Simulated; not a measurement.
# CH3BS: interaction energy of a dimer with the counterpoise correction in Python

How strongly do two molecules of CH3BS bind, and how much of that is basis error? Aim: the interaction energy of a dimer with the counterpoise correction, for CH3BS, run from a script. SMILES: BC=S.

All numbers are computed with the Python package of the program. Level of theory: PBE0+D4/def2-SVPD.

## 1. Starting point

Bond lengths: B1–C2 1.530 Å, C2–S3 1.408 Å, B1–H4 1.128 Å, B1–H5 1.247 Å, C2–H6 1.103 Å. Angles: B1–C2–S3 117.6°, B1–C2–H6 121.8°, S3–C2–H6 120.6°, C2–B1–H4 123.1°, C2–B1–H5 118.0°, H4–B1–H5 118.8°.

The script holds or builds the structure itself.

## 2. The code

Contents of run_dimer.py:

```python
# -*- coding: utf-8 -*-
"""Interaction energy of two CH3BS molecules, with the counterpoise correction."""

import dft as az

BASIS_SET = "def2-SVPD"
XC = "pbe0"
VDW = "d4"

FIRST = [
    ("B", (-0.5908, -0.2339, -0.4357)),
    ("C", (0.5609, 0.2776, 0.4313)),
    ("S", (1.4482, -0.6753, 0.966)),
    ("H", (-0.7415, -1.3252, -0.6799)),
    ("H", (-1.3839, 0.6038, -0.9096)),
    ("H", (0.7072, 1.3531, 0.6279)),
]
SECOND = [
    ("B", (-3.1392, -2.4076, -3.0264)),
    ("C", (-3.6699, -1.1688, -2.303)),
    ("S", (-3.4457, 0.084, -2.9042)),
    ("H", (-2.6046, -2.3606, -4.019)),
    ("H", (-3.33, -3.5211, -2.498)),
    ("H", (-4.2198, -1.2434, -1.3497)),
]

def energy(atoms, ghosts=()):
    molecule = az.Crystal.molecule()
    for symbol, xyz in atoms:
        molecule = molecule.atom(symbol, xyz)
    calc = (
        molecule.calculation()
        .basis(gaussian=BASIS_SET)
        .functional(XC, dispersion=VDW)
    )
    deck = calc.input()
    if ghosts:
        deck = deck.set(az.key.basis.gaussian.ghost_atoms, [{"symbol": s, "position_ang": list(xyz)} for s, xyz in ghosts])
    return az.Session.from_dict(deck).plan().execute().report["free_energy_ev"]

# ghost atoms carry the functions of the partner
both = energy(FIRST + SECOND)
alone = energy(FIRST) + energy(SECOND)
ghosted = energy(FIRST, SECOND) + energy(SECOND, FIRST)
print(f"dimer {both:.6f} eV")
print(f"interaction, uncorrected   {(both - alone):8.3f} eV")
print(f"interaction, counterpoise  {(both - ghosted):8.3f} eV")
print(f"basis-set superposition    {(alone - ghosted):8.3f} eV")
```

## 3. The calls as engine input

The package turns the script's settings into the engine's input (first run):

```yaml
crystal:
  periodic: [false, false, false]
  atoms:
    - { symbol: B, position_ang: [-0.5908, -0.2339, -0.4357] }
    - { symbol: C, position_ang: [0.5609, 0.2776, 0.4313] }
    - { symbol: S, position_ang: [1.4482, -0.6753, 0.966] }
    - { symbol: H, position_ang: [-0.7415, -1.3252, -0.6799] }
    - { symbol: H, position_ang: [-1.3839, 0.6038, -0.9096] }
    - { symbol: H, position_ang: [0.7072, 1.3531, 0.6279] }
    - { symbol: B, position_ang: [-3.1392, -2.4076, -3.0264] }
    - { symbol: C, position_ang: [-3.6699, -1.1688, -2.303] }
    - { symbol: S, position_ang: [-3.4457, 0.084, -2.9042] }
    - { symbol: H, position_ang: [-2.6046, -2.3606, -4.019] }
    - { symbol: H, position_ang: [-3.33, -3.5211, -2.498] }
    - { symbol: H, position_ang: [-4.2198, -1.2434, -1.3497] }
basis:
  gaussian:
    orbitals: def2-SVPD
hamiltonian:
  xc: pbe0
  dispersion: d4
```

## 4. The run

Started as:

```console
$ python run_dimer.py
```

Output:

```text
dimer -25166.885239 eV
interaction, uncorrected     -0.068 eV
interaction, counterpoise    -0.039 eV
basis-set superposition       0.029 eV
```

Run time: 24 s. Hardware: 1 thread of Arm Neoverse V2, shared host; peak memory 0.43 GiB.

## 5. What changed from run to run

The engine's inputs for some of the other runs:

Run 2, against run 1:

```diff
@@ -10,6 +9,0 @@
-    - { symbol: B, position_ang: [-3.1392, -2.4076, -3.0264] }
-    - { symbol: C, position_ang: [-3.6699, -1.1688, -2.303] }
-    - { symbol: S, position_ang: [-3.4457, 0.084, -2.9042] }
-    - { symbol: H, position_ang: [-2.6046, -2.3606, -4.019] }
-    - { symbol: H, position_ang: [-3.33, -3.5211, -2.498] }
-    - { symbol: H, position_ang: [-4.2198, -1.2434, -1.3497] }
```

Run 4, against run 1:

```diff
@@ -10,6 +9,0 @@
-    - { symbol: B, position_ang: [-3.1392, -2.4076, -3.0264] }
-    - { symbol: C, position_ang: [-3.6699, -1.1688, -2.303] }
-    - { symbol: S, position_ang: [-3.4457, 0.084, -2.9042] }
-    - { symbol: H, position_ang: [-2.6046, -2.3606, -4.019] }
-    - { symbol: H, position_ang: [-3.33, -3.5211, -2.498] }
-    - { symbol: H, position_ang: [-4.2198, -1.2434, -1.3497] }
@@ -18,0 +13,7 @@
+    ghost_atoms:
+      - { symbol: B, position_ang: [-3.1392, -2.4076, -3.0264] }
+      - { symbol: C, position_ang: [-3.6699, -1.1688, -2.303] }
+      - { symbol: S, position_ang: [-3.4457, 0.084, -2.9042] }
+      - { symbol: H, position_ang: [-2.6046, -2.3606, -4.019] }
+      - { symbol: H, position_ang: [-3.33, -3.5211, -2.498] }
+      - { symbol: H, position_ang: [-4.2198, -1.2434, -1.3497] }
```

Run 5, against run 1:

```diff
@@ -4,6 +3,0 @@
-    - { symbol: B, position_ang: [-0.5908, -0.2339, -0.4357] }
-    - { symbol: C, position_ang: [0.5609, 0.2776, 0.4313] }
-    - { symbol: S, position_ang: [1.4482, -0.6753, 0.966] }
-    - { symbol: H, position_ang: [-0.7415, -1.3252, -0.6799] }
-    - { symbol: H, position_ang: [-1.3839, 0.6038, -0.9096] }
-    - { symbol: H, position_ang: [0.7072, 1.3531, 0.6279] }
@@ -18,0 +13,7 @@
+    ghost_atoms:
+      - { symbol: B, position_ang: [-0.5908, -0.2339, -0.4357] }
+      - { symbol: C, position_ang: [0.5609, 0.2776, 0.4313] }
+      - { symbol: S, position_ang: [1.4482, -0.6753, 0.966] }
+      - { symbol: H, position_ang: [-0.7415, -1.3252, -0.6799] }
+      - { symbol: H, position_ang: [-1.3839, 0.6038, -0.9096] }
+      - { symbol: H, position_ang: [0.7072, 1.3531, 0.6279] }
```

Lines on the test bed's own set-up are left out of the output.

A comment line of the script is reworded here; the code is as run.

## 6. What each run gave

From the records of these 5 runs:

| run | system | ghost atoms | energy (eV) | SCF cycles | CPU time (s) |
| --- | --- | --- | --- | --- | --- |
| 1 | C2H6B2S2 | not set | -25166.8852 | 18 | 8.9 |
| 2 | CH3BS | not set | -12583.4087 | 14 | 1.6 |
| 3 | CH3BS | not set | -12583.4085 | 14 | 1.6 |
| 4 | CH3BS | a list of 6 | -12583.4200 | 16 | 5.6 |
| 5 | CH3BS | a list of 6 | -12583.4262 | 16 | 5.6 |

Totals carry meaning only in balanced differences at one level of theory.

## 7. Outcome

| quantity | value |
| --- | --- |
| interaction energy, uncorrected | -0.068 eV |
| interaction energy, counterpoise | -0.039 eV |
| runs compared | 5 |

In words: The counterpoise correction takes away 43 % of the apparent binding. Uncorrected it is -0.068 eV, with the counterpoise correction -0.039 eV; the difference, 0.03 eV, is the superposition error. The dimer is a generated trial pose of unrelaxed monomers, not a minimum, so the figure is no binding energy, and the basis set is small.
